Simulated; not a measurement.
# PtI2: the cost of one run

Method: DFT PBE, scalar-relativistic, plane waves, PAW.

## (1) The structure to begin with

It takes space group I4/mmm (No. 139, tetragonal). The conventional cell has a = 4.322 Å, b = 4.322 Å, c = 10.551 Å, α = 90.00°, β = 90.00°, γ = 90.00°. Pt (site symmetry 4/mmm) is surrounded by 10 I at 3.51 to 3.53 Å. I (site symmetry 4mm) is surrounded by 5 Pt at 3.51 to 3.53 Å and 5 I at 3.52 Å.

As a file:

```
Pt I
1.0
    -2.16100    2.16100    5.27560
     2.16100   -2.16100    5.27560
     2.16100    2.16100   -5.27560
Pt I
1 2
Direct
  0.00000 0.00000 0.00000
  0.33300 0.33300 0.00000
  0.66700 0.66700 0.00000
```

Recipe of the guess: species swapped into a database cell of TmAu2 (I4/mmm, No. 139), with Pt on the Tm sites and I on the Au sites. Its size is a rough estimate.

## (2) A first look at the guess

The input, input.yaml:

```yaml
crystal:
  lattice:
    - [-2.16100369, 2.16100369, 5.27560054]
    - [2.16100369, -2.16100369, 5.27560054]
    - [2.16100369, 2.16100369, -5.27560054]
  atoms:
    - { symbol: Pt, position: [0.0, 0.0, 0.0] }
    - { symbol: I, position: [0.333, 0.333, 0.0] }
    - { symbol: I, position: [0.667, 0.667, 0.0] }
basis:
  ecutwfc: 420
kpoints:
  mp_grid: { grid: [6, 6, 6] }
hamiltonian:
  xc: pbe
scf:
  occupations: { method: gaussian, width: 0.1 }
  lower_state_search: "off"
output:
  forces: true
  stress: true
  eigenvalues: true
```

Launch:

```sh
$ dft run input.yaml --threads 1 --pin off --max-ram 2048MiB --backend cpu --events-out ev --progress --plain --runs-dir out
```

**Question.** How long does this run take on 1 thread of Intel Xeon Platinum 8259CL at 2.50GHz (Skylake/Cascade Lake), shared host, and how much memory does it need?

About 5.2 s, with a peak of 0.5 GiB.
